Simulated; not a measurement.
# TlBi: one candidate structure, part 2 of 2

Aim: relax TlBi from this start, CoSn type (P6/mmm, No. 191), and see where it ends.

DFT PBE, scalar-relativistic, plane waves, PAW. The steps go on from the part before.

**4. Relaxing cell and atoms**

The input, input.yaml:

```yaml
crystal:
  lattice:
    - [6.7019734007, 0.0, 0.0]
    - [-3.3509867003, 5.8040792205, 0.0]
    - [0.0, 0.0, 5.620361959]
  atoms:
    - { symbol: Tl, position: [0.5, 0.0, 0.0] }
    - { symbol: Tl, position: [0.5, 0.5, 0.0] }
    - { symbol: Tl, position: [0.0, 0.5, 0.0] }
    - { symbol: Bi, position: [0.0, 0.0, 0.0] }
    - { symbol: Bi, position: [0.3333333333, 0.6666666667, 0.5] }
    - { symbol: Bi, position: [0.6666666667, 0.3333333333, 0.5] }
basis:
  ecutwfc: 420
kpoints:
  mp_grid: { grid: [6, 6, 8] }
hamiltonian:
  xc: pbe
scf:
  occupations: { method: gaussian, width: 0.1 }
output:
  forces: true
  stress: true
  eigenvalues: true
relax:
  adjacent_minimum: "off"
  f_tol: 0.01
  max_steps: 80
  cell: { stress_tol: 0.05 }
```

Launch:

```
> dft run input.yaml --threads 1 --pin off --max-ram 2560MiB --backend cpu --events-out ev --progress --plain --runs-dir out
```

The log of the run:

```text
Warning: RAYON_NUM_THREADS=1 ignored (pool sized by the plan → 1); use --threads N
Engine: dft, aarch64-unknown-linux-gnu
Pseudopotentials: kind: paw
Pseudopotential: Tl, paw, valence charge 13, recommended cutoff 420 eV (normal), Tl.paw
Pseudopotential: Bi, paw, valence charge 15, recommended cutoff 420 eV (normal), Bi.paw
Functional definition: PBE
  parameter kappa = 0.804
  parameter beta = 0.06672455060314922
  exchange = pbe_x(kappa = kappa, mu = beta*pi^2/3)
  correlation = pbe_c(beta = beta)
Crystal: 6 atoms, lattice volume = 218.625 Å³
Basis set: ecut = 420 eV, 4291 PW (Γ), exchange–correlation on 90×90×80 points (8 copies of the dense FFT grid, shifted against one another)
Bands: 51, of which v1, the nominal top of the filled ones, is band 42 counted from 1 (41 counted from 0)
Symmetry: 24 space group operations
Space group: P6/mmm (ITA 191), of the structure as read, at distance tolerance 6.0e-5 Å
k-points: 35 of 288
Non-local potential: Tl, projectors of the file, l = 0: 2, l = 1: 2, l = 2: 2, l = 3: 1
Non-local potential: Bi, projectors of the file, l = 0: 2, l = 1: 2, l = 2: 2, l = 3: 2
PAW form: soft (Blöchl's): semilocal exchange-correlation on the pseudo side does not see the compensation charge
PAW one-centre angular grid: Tl, 590 points (default); XC on 64 Gauss nodes
PAW one-centre angular grid: Bi, 590 points (default); XC on 64 Gauss nodes
Initial density: superposition of atomic densities (neutral atoms: chi_scale 0, normalization atom), corrected by the library's trained network
Initial wavefunctions: pseudopotential atomic-orbital guess
Functional: x = pbe(κ = 0.804, μ = 0.2195149727645171), c = pbe(β = 0.06672455060314922)
SCF iter   1: F=—  HF=-71520.399290 eV  |F-HF|=—  |Δ(HF+E_count)|=         —  Δρ=1.79e-3  dr2=1.79e-2  ethr=1.77e-3  ⟨swp⟩=6.8  Hψ=7288  notcnv=0  defer=1
preconditioner: auto → LDOS  [metal: Δε(μ)=0.018 eV  Ē_g=16.111 eV  σ=0.100 eV  W_gap=0.10  n_scr=46 (ndim 8)  ℏωp=23.0 eV  f_vac=0.061  D(μ)=5.73/eV (n_scr^D=32)  β→1.0]
SCF iter   2: F=—  HF=-71520.394158 eV  |F-HF|=—  |Δ(HF+E_count)|=   5.13e-3  Δρ=8.47e-4  dr2=2.72e-3  ethr=2.13e-5  ⟨swp⟩=2.0  Hψ=3544  notcnv=0  defer=2
SCF iter   3: F=—  HF=-71520.393785 eV  |F-HF|=—  |Δ(HF+E_count)|=   3.72e-4  Δρ=4.22e-4  dr2=4.47e-4  ethr=3.24e-6  ⟨swp⟩=2.0  Hψ=3177  notcnv=0  defer=2
SCF iter   4: F=—  HF=-71520.393691 eV  |F-HF|=—  |Δ(HF+E_count)|=   9.47e-5  Δρ=1.34e-4  dr2=8.50e-5  ethr=5.32e-7  ⟨swp⟩=2.0  Hψ=3153  notcnv=0  defer=2
SCF iter   5: F=—  HF=-71520.393608 eV  |F-HF|=—  |Δ(HF+E_count)|=   8.32e-5  Δρ=5.49e-5  dr2=1.25e-5  ethr=1.01e-7  ⟨swp⟩=2.0  Hψ=1847  notcnv=0  defer=2
SCF iter   6: F=—  HF=-71520.393608 eV  |F-HF|=—  |Δ(HF+E_count)|=   6.19e-7  Δρ=1.39e-5  dr2=1.14e-6  ethr=1.49e-8  ⟨swp⟩=2.0  Hψ=2734  notcnv=0  defer=2
SCF iter   7: F=-71520.393608 eV  HF=-71520.393608 eV  |F-HF|=1.82e-9  |Δ(HF+E_count)|=   5.52e-8  Δρ=2.96e-6  dr2=2.15e-8  ethr=1.19e-10  ⟨swp⟩=9.0  Hψ=9063  notcnv=0
SCF 1 converged in 7 iterations: F = -71520.393608 eV  dr2 = 2.15e-8
relax step   1: F+E_penalty+E_count = -71520.39360815 eV  Δ(F+E_penalty+E_count) = +0.000e0 eV  max|allowed force component| = 9.252e-18 eV/Å  Δτ_max = 0.0000 Å  P = -0.041 GPa  Ω = 218.625 Å³  (7 SCF iters, dr2 threshold 1.00e-7 eV, accepted)
Crystal: 6 atoms, lattice volume = 218.502 Å³
Basis set: ecut = 420 eV, 4279 PW (Γ), exchange–correlation on 90×90×80 points (8 copies of the dense FFT grid, shifted against one another)
Initial density: handed on by an earlier stage of this run
Initial wavefunctions: those handed on with the density
iter 1 solved again at ethr=4.30e-6 eV; its pass at ethr=3.10e-3 eV (dr2=3.61e-3 eV) is discarded
SCF iter   1: F=—  HF=-71520.407990 eV  |F-HF|=—  |Δ(HF+E_count)|=         —  Δρ=6.34e-4  dr2=3.65e-3  ethr=4.30e-6  ⟨swp⟩=2.1  Hψ=9631  notcnv=0
preconditioner: auto → LDOS  [metal: Δε(μ)=0.001 eV  Ē_g=16.104 eV  σ=0.100 eV  W_gap=0.01  n_scr=46 (ndim 8)  ℏωp=23.0 eV  f_vac=0.061  D(μ)=5.15/eV (n_scr^D=26)  β→1.0]
SCF iter   2: F=—  HF=-71520.407540 eV  |F-HF|=—  |Δ(HF+E_count)|=   4.50e-4  Δρ=2.21e-4  dr2=4.44e-4  ethr=4.30e-6  ⟨swp⟩=1.1  Hψ=1790  notcnv=0
SCF iter   3: F=—  HF=-71520.407388 eV  |F-HF|=—  |Δ(HF+E_count)|=   1.52e-4  Δρ=7.02e-5  dr2=1.00e-5  ethr=5.28e-7  ⟨swp⟩=2.0  Hψ=1898  notcnv=0
SCF iter   4: F=—  HF=-71520.407388 eV  |F-HF|=—  |Δ(HF+E_count)|=   4.55e-8  Δρ=2.76e-5  dr2=3.56e-6  ethr=7.14e-10  ⟨swp⟩=8.3  Hψ=8865  notcnv=0
SCF iter   5: F=-71520.407388 eV  HF=-71520.407388 eV  |F-HF|=4.76e-8  |Δ(HF+E_count)|=   2.80e-7  Δρ=5.85e-6  dr2=8.11e-8  ethr=7.14e-10  ⟨swp⟩=3.1  Hψ=7115  notcnv=0
the search or the solves at the SCF's close seem to have found levels that the self-consistency loop had missed (the run counts 1). By its estimate they hold under 1e-12 electrons; where the run keeps them, the occupations were computed again with them
SCF 2 converged in 5 iterations: F = -71520.407388 eV  dr2 = 8.11e-8
relax step   2: F+E_penalty+E_count = -71520.40738756 eV  Δ(F+E_penalty+E_count) = -1.378e-2 eV  max|allowed force component| = 1.388e-17 eV/Å  Δτ_max = 0.0000 Å  P = -0.014 GPa  Ω = 218.502 Å³  energy of the carried Pulay correction = +2.408e-5 eV  (5 SCF iters, dr2 threshold 6.00e-7 eV, accepted)
Crystal: 6 atoms, lattice volume = 218.467 Å³
Basis set: ecut = 420 eV, 4231 PW (Γ), exchange–correlation on 90×90×80 points (8 copies of the dense FFT grid, shifted against one another)
iter 1 solved again at ethr=2.58e-6 eV; its pass at ethr=3.10e-3 eV (dr2=2.17e-3 eV) is discarded
SCF iter   1: F=—  HF=-71520.413042 eV  |F-HF|=—  |Δ(HF+E_count)|=         —  Δρ=5.07e-4  dr2=2.18e-3  ethr=2.58e-6  ⟨swp⟩=2.0  Hψ=9645  notcnv=0
preconditioner: auto → LDOS  [metal: Δε(μ)=0.018 eV  Ē_g=16.101 eV  σ=0.100 eV  W_gap=0.10  n_scr=46 (ndim 8)  ℏωp=23.0 eV  f_vac=0.062  D(μ)=5.17/eV (n_scr^D=26)  β→1.0]
SCF iter   2: F=—  HF=-71520.412776 eV  |F-HF|=—  |Δ(HF+E_count)|=   2.66e-4  Δρ=1.66e-4  dr2=2.10e-4  ethr=2.58e-6  ⟨swp⟩=1.2  Hψ=1791  notcnv=0
SCF iter   3: F=—  HF=-71520.412696 eV  |F-HF|=—  |Δ(HF+E_count)|=   8.00e-5  Δρ=6.45e-5  dr2=1.09e-5  ethr=2.50e-7  ⟨swp⟩=2.0  Hψ=1881  notcnv=0
SCF iter   4: F=—  HF=-71520.412696 eV  |F-HF|=—  |Δ(HF+E_count)|=   5.16e-7  Δρ=2.42e-5  dr2=2.32e-6  ethr=1.29e-8  ⟨swp⟩=2.0  Hψ=2907  notcnv=0
SCF iter   5: F=-71520.412696 eV  HF=-71520.412696 eV  |F-HF|=3.74e-8  |Δ(HF+E_count)|=   2.07e-7  Δρ=5.00e-6  dr2=5.87e-8  ethr=4.51e-10  ⟨swp⟩=4.3  Hψ=8356  notcnv=0
SCF 3 converged in 5 iterations: F = -71520.412696 eV  dr2 = 5.87e-8
relax step   3: F+E_penalty+E_count = -71520.41269566 eV  Δ(F+E_penalty+E_count) = -5.308e-3 eV  max|allowed force component| = 1.773e-17 eV/Å  Δτ_max = 0.0000 Å  P = +0.036 GPa  Ω = 218.467 Å³  energy of the carried Pulay correction = +3.016e-5 eV  (5 SCF iters, dr2 threshold 3.79e-7 eV, accepted)
Crystal: 6 atoms, lattice volume = 219.054 Å³
iter 1 solved again at ethr=2.49e-8 eV; its pass at ethr=3.10e-3 eV (dr2=2.09e-5 eV) is discarded
SCF iter   1: F=—  HF=-71520.412683 eV  |F-HF|=—  |Δ(HF+E_count)|=         —  Δρ=4.81e-5  dr2=1.93e-5  ethr=2.49e-8  ⟨swp⟩=3.0  Hψ=9296  notcnv=0
preconditioner: auto → LDOS  [metal: Δε(μ)=0.003 eV  Ē_g=16.094 eV  σ=0.100 eV  W_gap=0.02  n_scr=46 (ndim 8)  ℏωp=23.0 eV  f_vac=0.063  D(μ)=5.36/eV (n_scr^D=26)  β→1.0]
SCF iter   2: F=—  HF=-71520.412688 eV  |F-HF|=—  |Δ(HF+E_count)|=   5.05e-6  Δρ=2.00e-5  dr2=6.63e-7  ethr=2.30e-8  ⟨swp⟩=2.4  Hψ=2702  notcnv=0
SCF iter   3: F=—  HF=-71520.412577 eV  |F-HF|=—  |Δ(HF+E_count)|=   1.11e-4  Δρ=9.85e-6  dr2=2.41e-7  ethr=7.89e-10  ⟨swp⟩=2.0  Hψ=3266  notcnv=0
SCF iter   4: F=—  HF=-71520.412577 eV  |F-HF|=—  |Δ(HF+E_count)|=   9.35e-8  Δρ=1.42e-6  dr2=1.09e-8  ethr=2.87e-10  ⟨swp⟩=2.1  Hψ=3187  notcnv=0
SCF iter   5: F=-71520.412577 eV  HF=-71520.412577 eV  |F-HF|=1.31e-10  |Δ(HF+E_count)|=  7.28e-11  Δρ=3.28e-7  dr2=3.11e-10  ethr=7.73e-12  ⟨swp⟩=5.4  Hψ=6426  notcnv=0
SCF 4 converged in 5 iterations: F = -71520.412577 eV  dr2 = 3.11e-10
relax step   4: F+E_penalty+E_count = -71520.41257708 eV  Δ(F+E_penalty+E_count) = +1.186e-4 eV  max|allowed force component| = 9.252e-18 eV/Å  Δτ_max = 0.0000 Å  P = -0.042 GPa  Ω = 219.054 Å³  energy of the carried Pulay correction = -8.970e-5 eV  (5 SCF iters, dr2 threshold 6.49e-9 eV, accepted)
Initial wavefunctions: pseudopotential atomic-orbital guess (no wavefunctions were taken with the density)
iter 1 solved again at ethr=1.22e-7 eV; its pass at ethr=3.10e-3 eV (dr2=1.02e-4 eV) is discarded
SCF iter   1: F=—  HF=-71520.412078 eV  |F-HF|=—  |Δ(HF+E_count)|=         —  Δρ=1.10e-4  dr2=9.24e-7  ethr=1.22e-7  ⟨swp⟩=3.2  Hψ=12478  notcnv=0
SCF iter   2: F=—  HF=-71520.412652 eV  |F-HF|=—  |Δ(HF+E_count)|=   5.74e-4  Δρ=3.08e-6  dr2=3.87e-8  ethr=1.10e-9  ⟨swp⟩=2.5  Hψ=2796  notcnv=0
SCF iter   3: F=—  HF=-71520.412652 eV  |F-HF|=—  |Δ(HF+E_count)|=   1.85e-8  Δρ=1.48e-6  dr2=1.36e-8  ethr=4.61e-11  ⟨swp⟩=2.0  Hψ=2996  notcnv=0
SCF iter   4: F=—  HF=-71520.412652 eV  |F-HF|=—  |Δ(HF+E_count)|=   1.16e-9  Δρ=6.39e-7  dr2=1.96e-9  ethr=1.62e-11  ⟨swp⟩=2.0  Hψ=2900  notcnv=0
SCF iter   5: F=—  HF=-71520.412652 eV  |F-HF|=—  |Δ(HF+E_count)|=  6.55e-10  Δρ=2.83e-7  dr2=3.49e-10  ethr=2.33e-12  ⟨swp⟩=2.0  Hψ=2899  notcnv=0
SCF iter   6: F=—  HF=-71520.412652 eV  |F-HF|=—  |Δ(HF+E_count)|=  8.15e-10  Δρ=1.16e-7  dr2=6.57e-11  ethr=1.00e-12  ⟨swp⟩=2.0  Hψ=1948  notcnv=0
SCF iter   7: F=-71520.412652 eV  HF=-71520.412652 eV  |F-HF|=0.00e0  |Δ(HF+E_count)|=    0.00e0  Δρ=4.11e-8  dr2=4.74e-12  ethr=1.00e-12  ⟨swp⟩=4.9  Hψ=5907  notcnv=0
SCF 5 converged in 7 iterations: F = -71520.412652 eV  dr2 = 4.74e-12
relax step   5: F+E_penalty+E_count = -71520.41265221 eV  Δ(F+E_penalty+E_count) = -7.513e-5 eV  max|allowed force component| = 1.581e-17 eV/Å  Δτ_max = 0.0000 Å  P = -0.043 GPa  Ω = 219.054 Å³  stress off target by 4.43e-2 GPa  SCF on the basis re-selected at this cell (its energy is not comparable with the rows above)  (7 SCF iters)
basis re-selected at this cell: Δ(F+E_penalty+E_count) = -7.513e-5 eV, ΔP = -0.001 GPa vs the last step (what re-selecting the basis moved, of the pressure what is left beyond the Pulay correction that the steps carried, after the strain that the cell walked since its last selection, with what the two solves' SCF thresholds leave and, on support functions, any second-order correction that the steps lacked; it is no measure of the basis error at this ecutwfc). This SCF's stress stands 4.43e-2 GPa from its target on what of the cell is left free (relax.cell.stress_tol is 5.00e-2 GPa) and its largest allowed force component is 1.58e-17 eV/Å (relax.f_tol is 1.00e-2 eV/Å): within both
SCF converged after 7 iterations
Free energy (F): -71520.412652 eV
Harris-Foulkes:  -71520.412652 eV  (|F-HF|=0.00e0)
Internal energy: -71520.385857 eV  (E = F + TS)
E sigma→0 (E₀):  -71520.399255 eV
Entropy (-TS):   -0.026795 eV (-4.466 meV/atom)
Fermi energy:    8.146606 eV
--- Per-component energies (eV) ---
  E_band       = -455.139006
  E_kinetic    = 1904.428169
  E_local      = -8336.190951  (includes V_loc(G=0)·N_el)
  E_nonlocal   = 2629.987224
  E_hartree    = 2939.438378
  E_xc         = -1143.357742
  E_vxc        = -855.487615  (∫ρ·V_xc dr)
  E_paw        = -62481.945805  (= ΣΔE_a)
  E_vpaw       = -1676.751527  (= ΣTr[D̂ρ^β])
  E_aug_tail   = -0.001200  (compensation charges beyond the density's cutoff)
  E_ewald      = -7032.743931
  E_smearing   = -0.026795  (= −TS)
  E_closure    = 0.000000  (closes the sum)
  Σ components = -71520.412652   (vs F -71520.412652, Δ=0.00e0)
--- Forces (eV/Å), atoms counted from 1 ---
  atom   1  Tl     0.00000000     0.00000000     0.00000000
  atom   2  Tl     0.00000000     0.00000000     0.00000000
  atom   3  Tl     0.00000000     0.00000000     0.00000000
  atom   4  Bi     0.00000000    -0.00000000     0.00000000
  atom   5  Bi     0.00000000    -0.00000000     0.00000000
  atom   6  Bi    -0.00000000     0.00000000     0.00000000
  max |Σ_I F_I| component: 2.31e-18 eV/Å
--- Stress (GPa, compression-positive) ---
       -0.044343      -0.000000       0.000000
        0.000000      -0.044343       0.000000
        0.000000       0.000000      -0.040927
  P = ⅓ Tr σ = -0.0432 GPa (-0.432 kbar)
--- Band table (eV; the first three rows and the last of 35) ---
  k-point 0: bands = ["-14.6999", "-14.6999", "-14.6978", "-14.6956", "-14.6956", "-14.6842", "-14.6842", "-14.6789", "-14.6789", "-14.6749", "-14.4950", "-14.4950", "-14.4377", "-14.4377", "-14.4326", "-3.8190", "-3.6087", "-3.5373", "-3.5373", "-3.4557", "-3.4527", "-3.2174", "-3.2174", "-3.0923", "-3.0923", "-3.0175", "-3.0118", "-3.0118", "-2.9461", "-2.9461", "-2.7438", "-1.8425", "-1.5669", "2.0930", "3.2587", "3.2587", "4.8026", "5.1467", "5.1467", "6.8217", "7.7152", "7.7152", "8.1580", "8.4020", "9.0571", "9.0571", "10.3872", "10.3872", "11.8420", "13.4484", "13.4484"]
  k-point 1: bands = ["-14.6999", "-14.6999", "-14.6976", "-14.6957", "-14.6957", "-14.6841", "-14.6841", "-14.6789", "-14.6789", "-14.6750", "-14.4950", "-14.4950", "-14.4377", "-14.4377", "-14.4326", "-3.8127", "-3.6073", "-3.5373", "-3.5373", "-3.4831", "-3.4062", "-3.2188", "-3.2188", "-3.0909", "-3.0909", "-3.0176", "-3.0122", "-3.0122", "-2.9444", "-2.9444", "-2.7438", "-1.7784", "-1.6291", "1.8365", "3.3102", "3.3102", "5.1759", "5.1759", "5.2528", "6.2782", "7.3236", "7.3236", "8.3134", "8.8366", "8.9828", "8.9828", "10.9259", "10.9259", "12.1163", "13.1747", "13.1747"]
  k-point 2: bands = ["-14.6999", "-14.6999", "-14.6972", "-14.6961", "-14.6961", "-14.6840", "-14.6840", "-14.6790", "-14.6790", "-14.6751", "-14.4950", "-14.4950", "-14.4377", "-14.4377", "-14.4325", "-3.8014", "-3.6053", "-3.5499", "-3.5373", "-3.5373", "-3.2562", "-3.2221", "-3.2221", "-3.0877", "-3.0877", "-3.0179", "-3.0132", "-3.0132", "-2.9401", "-2.9401", "-2.7438", "-1.8111", "-1.6269", "1.4004", "3.4526", "3.4526", "5.2500", "5.2500", "5.5441", "6.2000", "6.6236", "6.6236", "8.2220", "8.8019", "8.8019", "9.9558", "12.0553", "12.0553", "12.7857", "13.0021", "13.0021"]
  k-point 34: bands = ["-14.7114", "-14.7002", "-14.7002", "-14.6977", "-14.6902", "-14.6902", "-14.6826", "-14.6749", "-14.6749", "-14.6672", "-14.4934", "-14.4934", "-14.4377", "-14.4377", "-14.4313", "-3.4525", "-3.4525", "-3.4335", "-3.3762", "-3.3762", "-3.2694", "-3.2639", "-3.2639", "-3.1751", "-3.0903", "-3.0903", "-3.0767", "-3.0500", "-3.0500", "-3.0105", "-2.1595", "-2.1214", "-2.1214", "0.7806", "0.7806", "3.7273", "5.1563", "7.0351", "7.0351", "7.1082", "7.1082", "8.0046", "9.5344", "9.5344", "9.9449", "10.7057", "11.0446", "11.0446", "11.5287", "11.5287", "12.8584"]
--- Relaxed structure (4 steps of the walk, 4 accepted, 1 SCFs on fresh bases) ---
  F+E_penalty+E_count = -71520.41265221 eV   max|allowed force component| = 1.581e-17 eV/Å   (the final SCF, on the basis selected at the relaxed cell)
  cell:  # Å, volume = 219.0540 Å³
    - [6.624390977204257, -2.8533371364631717e-11, 0.0]
    - [-3.312195488577418, 5.736890870873576, 0.0]
    - [0.0, 0.0, 5.764061068694966]
  atoms:
    - { symbol: Tl, position: [0.5, 0.0, 0.0] }
    - { symbol: Tl, position: [0.5, 0.5, 0.0] }
    - { symbol: Tl, position: [0.0, 0.5, 0.0] }
    - { symbol: Bi, position: [-1.3425155791172973e-35, -2.3043299367472178e-36, 0.0] }
    - { symbol: Bi, position: [0.33333333333333337, 0.6666666666666667, 0.5] }
    - { symbol: Bi, position: [0.6666666666666669, 0.33333333333333337, 0.5] }
```

Run time: 2.2 min. Hardware: 1 thread of Arm Neoverse V1, shared host; peak memory 0.61 GiB.

Relaxation path:

| step | energy from step 1 (eV/cell) | largest force component (eV/Å) | pressure (GPa) | volume (Å³) |
| --- | --- | --- | --- | --- |
| 1 | 0.0000 | 0.0000 | -0.04 | 218.63 |
| 2 | -0.0138 | 0.0000 | -0.01 | 218.50 |
| 3 | -0.0191 | 0.0000 | 0.04 | 218.47 |
| 4 | -0.0190 | 0.0000 | -0.04 | 219.05 |
| 5 | -0.0190 | 0.0000 | -0.04 | 219.05 |

Step 1 is the start. Step 5 repeats the geometry before it on a plane-wave basis chosen anew for that cell, so its energy need not be comparable with the rows above.

|  | before | after | change |
| --- | --- | --- | --- |
| a (Å) | 6.702 | 6.624 | -1.2 % |
| b (Å) | 6.702 | 6.624 | -1.2 % |
| c (Å) | 5.620 | 5.764 | +2.6 % |
| volume (Å³/atom) | 36.44 | 36.51 | +0.2 % |
| shortest distance (Å) | 3.351 | 3.312 | -1.2 % |
| space group (0.01 Å) | P6/mmm | P6/mmm | same |

Forces and stress were held to the start's 24 operations: a distortion of lower symmetry was not tested.

**5. Results**

This closing draws on all 2 parts. Changes of volume or cell count from the first structure of part 1.

Formation energies count from the elements, computed with the same settings in runs not shown here.

| quantity | value |
| --- | --- |
| cell | a = 6.624 Å, b = 6.624 Å, c = 5.764 Å, α = 90.00°, β = 90.00°, γ = 120.00° |
| space group | P6/mmm (No. 191) |
| volume | 36.51 Å³/atom |
| gap on the mesh | none (metal) |
| formation energy from the elements | +0.284 eV/atom |

In words: The space group stayed P6/mmm, and from the first guess the volume went from 31.10 to 36.51 Å³/atom. The formation energy of +0.28 eV/atom is positive, so the elements lie lower than this structure; another structure of the compound can lie lower. Spin-orbit coupling is left out for Bi, Tl.
